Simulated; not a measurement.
# Two structures of Sr: comparison of enthalpies under pressure

At what pressure does Sr change structure? A script is to give a comparison of enthalpies under pressure; the system is two structures of Sr.

All numbers are computed with the Python package of the program. Level of theory: DFT r2SCAN, plane waves, norm-conserving potentials.

## 1. The system

Sr Fm-3m: The structure is cubic, space group Fm-3m (No. 225). Conventional cell: a = 6.080 Å, b = 6.080 Å, c = 6.080 Å, α = 90.00°, β = 90.00°, γ = 90.00°. Around Sr (site symmetry m-3m) lie 12 Sr at 4.30 Å.

Sr Pm-3m: Symmetry: Pm-3m, No. 221, cubic system. Conventional cell: a = 3.960 Å, b = 3.960 Å, c = 3.960 Å, α = 90.00°, β = 90.00°, γ = 90.00°. Sr (site symmetry m-3m) is surrounded by 6 Sr at 3.96 Å.

The script holds or builds the structure itself.

## 2. Script

Contents of sr_transition.py:

```python
"""Enthalpies of two structures of Sr under pressure."""

import csv

import dft as az
import numpy as np

XC = "r2scan"
SCF_TOL = 1e-08
MAX_SCF = 100
EXTRA_BANDS = 12
K_SPACING = 0.39
FILLING = "gaussian"
SMEARING_WIDTH = 0.05


def fcc(A, a):
    return (
        az.Lattice.fcc(a)
        .space_group(225)
        .atom(A, [0, 0, 0])
        .primitive()
    )


def sc(first, a):
    return (
        az.Lattice.cubic(a)
        .space_group(221)
        .atom(first, [0, 0, 0])
    )


def run_phase(name, crystal, pressure=0.0):
    calc = crystal.calculation()
    calc = calc.functional(XC)
    calc = calc.pseudopotentials("nc").accuracy("medium")
    calc = calc.scf(tolerance=SCF_TOL, max_iterations=MAX_SCF, extra_bands=EXTRA_BANDS, lower_state_search="off")
    calc = calc.kpoints(spacing=K_SPACING)
    calc = calc.occupations(FILLING, width=SMEARING_WIDTH)
    calc = calc.relax(force_tolerance=0.02, max_steps=40, cell=True, pressure=pressure)
    return calc.run(threads=1)


def volume_per_atom(outcome):
    return abs(np.linalg.det(outcome.lattice.cell_ang)) / len(outcome.lattice.sites)

phases = {}
phases["fcc"] = fcc("Sr", 6.08)
phases["sc"] = sc("Sr", 3.96)

# H = E + PV, with 1 eV per cubic angstrom equal to 160.2 GPa
pressures = [0, 20, 40, 60]
enthalpy, volume = {name: [] for name in phases}, {name: [] for name in phases}
for p in pressures:
    for name, crystal in phases.items():
        o = run_phase(name, crystal, pressure=p)
        volume[name].append(volume_per_atom(o))
        enthalpy[name].append(o.report["energy_sigma0_ev"] / len(o.lattice.sites) + p * volume[name][-1] / 160.21766)
gap = np.array(enthalpy["sc"]) - np.array(enthalpy["fcc"])
rows = [(p, va, vb, 1000 * d) for p, va, vb, d in zip(pressures, volume["fcc"], volume["sc"], gap)]
with open("transition.csv", "w", newline="") as handle:
    writer = csv.writer(handle)
    writer.writerow(["P (GPa)", "V fcc (A^3/atom)", "V sc (A^3/atom)", "H(sc) - H(fcc) (meV/atom)"])
    writer.writerows([round(v, 4) if isinstance(v, float) else v for v in row] for row in rows)
print(open("transition.csv").read())
crossings = [p0 - g0 * (p1 - p0) / (g1 - g0) for p0, p1, g0, g1 in zip(pressures, pressures[1:], gap, gap[1:]) if g0 * g1 < 0]
print("crossing near", [round(float(p), 1) for p in crossings], "GPa") if crossings else print("no crossing in this range")
```

## 3. What the engine is handed

The engine receives this input (first run):

```yaml
crystal:
  lattice:
    bravais: fcc
    a: 6.08
  space_group: 225
  atoms:
    - { symbol: Sr, position: [0.0, 0.0, 0.0] }
  reduce_to_primitive: true
accuracy: medium
kpoints:
  mp_grid:
    kspacing: 0.39
hamiltonian:
  xc: r2scan
  pseudopotentials:
    kind: nc
scf:
  max_iter: 100
  n_extra_bands: 12
  convergence:
    dr2_threshold: 1.0e-08
  lower_state_search: "off"
  occupations:
    method: gaussian
    width: 0.05
relax:
  f_tol: 0.02
  max_steps: 40
  cell:
    p_target: 0.0
```

## 4. The run

Run with:

```bash
$ python sr_transition.py
```

Log:

```text
DeckWarning: basis.ecutwfc = 930 eV, auto-derived from the records' recommended cutoffs: set by Sr (normal level)
DeckWarning: relax.cell: scf.convergence.dr2_threshold = 1e-8 eV is looser than the 1e-10 eV advised for a relaxation that steers and ends on the stress (1e-10 eV for each atom of the cell: 1). What an SCF threshold leaves in a stress goes as its square root, [...]
P (GPa),V fcc (A^3/atom),V sc (A^3/atom),H(sc) - H(fcc) (meV/atom)
0,55.7709,52.6344,378.3941
20,29.6034,27.7633,7.7361
40,22.4962,21.7573,-74.4707
60,17.7476,18.2274,-15.9013

crossing near [21.9] GPa
```

(Warnings from the package without file and line, shortened.)

Run time: 5 min. Hardware: 1 thread of Arm Neoverse V1, shared host; peak memory 0.74 GiB.

## 5. The runs side by side

One row for each of the 8 runs:

```tsv
run	space group at the end	pressure asked (GPa)	energy from run 1 (meV/atom)	final volume (Å³/atom)	pressure (GPa)	SCF cycles in all	CPU time (s)
1	Fm-3m	0	0.00	55.77	0.00	17	16
2	Pm-3m	0	378.39	52.63	0.02	30	22
3	Fm-3m	20	1076.46	29.60	20.00	46	33
4	Pm-3m	20	1313.91	27.76	20.00	61	40
5	Fm-3m	40	2323.38	22.50	40.00	60	42
6	Pm-3m	40	2433.39	21.76	40.00	67	44
7	Fm-3m	60	3665.65	17.75	60.00	73	51
8	Pm-3m	60	3470.04	18.23	60.00	74	49
```

Energies are extrapolated to zero smearing width, as in the script. 

Enthalpy H = E + pV of the second structure less the first:

```tsv
pressure (GPa)	ΔH (meV/atom)
0	378.4
20	7.7
40	-74.5
60	-15.9
```

## 6. Path of the relaxation of run 3

The steps of the relaxation:

```
step  energy from step 1 (eV/cell)  largest force component (eV/Å)  pressure (GPa)  volume (Å³)
   1                        0.0000                          0.0000           -0.10        56.19
   2                        0.0462                          0.0000            2.29        48.37
   3                        0.2152                          0.0000            5.92        41.42
   4                        0.5502                          0.0000           11.61        35.07
   5                        1.1008                          0.0000           20.46        29.40
   6                        1.0696                          0.0000           19.98        29.65
   7                        1.0703                          0.0000           19.91        29.65
   8                        1.0761                          0.0000           20.00        29.60
   9                        1.0762                          0.0000           20.00        29.60
```

Step 1 is the start.

Lengths and angles in the start's conventional setting:

«Before» is this run's own start, a guessed cell, not the cell at zero pressure.

|  | before | after | change |
| --- | --- | --- | --- |
| a (Å) | 6.080 | 4.911 | -19.2 % |
| b (Å) | 6.080 | 4.911 | -19.2 % |
| c (Å) | 6.080 | 4.911 | -19.2 % |
| volume (Å³/atom) | 56.19 | 29.60 | -47.3 % |
| shortest distance (Å) | 4.299 | 3.472 | -19.2 % |
| space group (0.01 Å) | Fm-3m | Fm-3m | same |

Forces and stress were held to the start's 48 operations: a distortion of lower symmetry was not tested.

Under a set pressure the enthalpy E + pV is minimised, so E itself may rise.

## 7. Path of the relaxation of run 4

Relaxation path:

```
step  energy from step 1 (eV/cell)  largest force component (eV/Å)  pressure (GPa)  volume (Å³)
   1                        0.0000                          0.0000           -0.76        62.10
   2                       -0.0234                          0.0000           -0.06        53.45
   3                        0.0111                          0.0000            1.83        45.65
   4                        0.1573                          0.0000            5.34        38.64
   5                        0.4701                          0.0000           11.49        32.39
   6                        1.0319                          0.0000           22.43        26.86
   7                        0.8974                          0.0000           19.76        27.88
   8                        0.9092                          0.0000           19.99        27.79
   9                        0.9098                          0.0000           19.94        27.79
  10                        0.9130                          0.0000           20.00        27.76
  11                        0.9130                          0.0000           20.00        27.76
```

Step 1 is the start.

«Before» is this run's own start, a guessed cell, not the cell at zero pressure.

|  | before | after | change |
| --- | --- | --- | --- |
| a (Å) | 3.960 | 3.028 | -23.5 % |
| b (Å) | 3.960 | 3.028 | -23.5 % |
| c (Å) | 3.960 | 3.028 | -23.5 % |
| volume (Å³/atom) | 62.10 | 27.76 | -55.3 % |
| shortest distance (Å) | 3.960 | 3.028 | -23.5 % |
| space group (0.01 Å) | Pm-3m | Pm-3m | same |

Forces and stress were held to the start's 48 operations: a distortion of lower symmetry was not tested.

Under a set pressure the enthalpy E + pV is minimised, so E itself may rise.

## 8. Outcome

| quantity | value |
| --- | --- |
| runs compared | 8 |
| crossing of the enthalpies | near 22 GPa |

**Reading.** The order turns near 22 GPa, to Pm-3m. Temperature and kinetics are left out, and mesh and smearing can move the crossing. In run 3, over 6 moves the cell shrank by 47.3 % in volume under the 20 GPa asked, and the space group stayed Fm-3m. In run 4, over 8 moves the cell shrank by 55.3 % in volume under the 20 GPa asked, and the space group stayed Pm-3m. Reading the output:
- These settings explore the input space; cutoff and mesh may be short of convergence.
- Such functionals run on norm-conserving files made under PBE, which can move pressures by some GPa.
- At a fixed pressure a relaxation lowers the enthalpy F + PV, while F alone can rise.
- Only these two structures are compared, at zero temperature and with their symmetry kept; either may be hypothetical, and another phase may be lower than both. Differences under about 10 meV an atom lie within the error of mesh and functional.
- The cells are prototypes set up for this calculation and needn't exist.
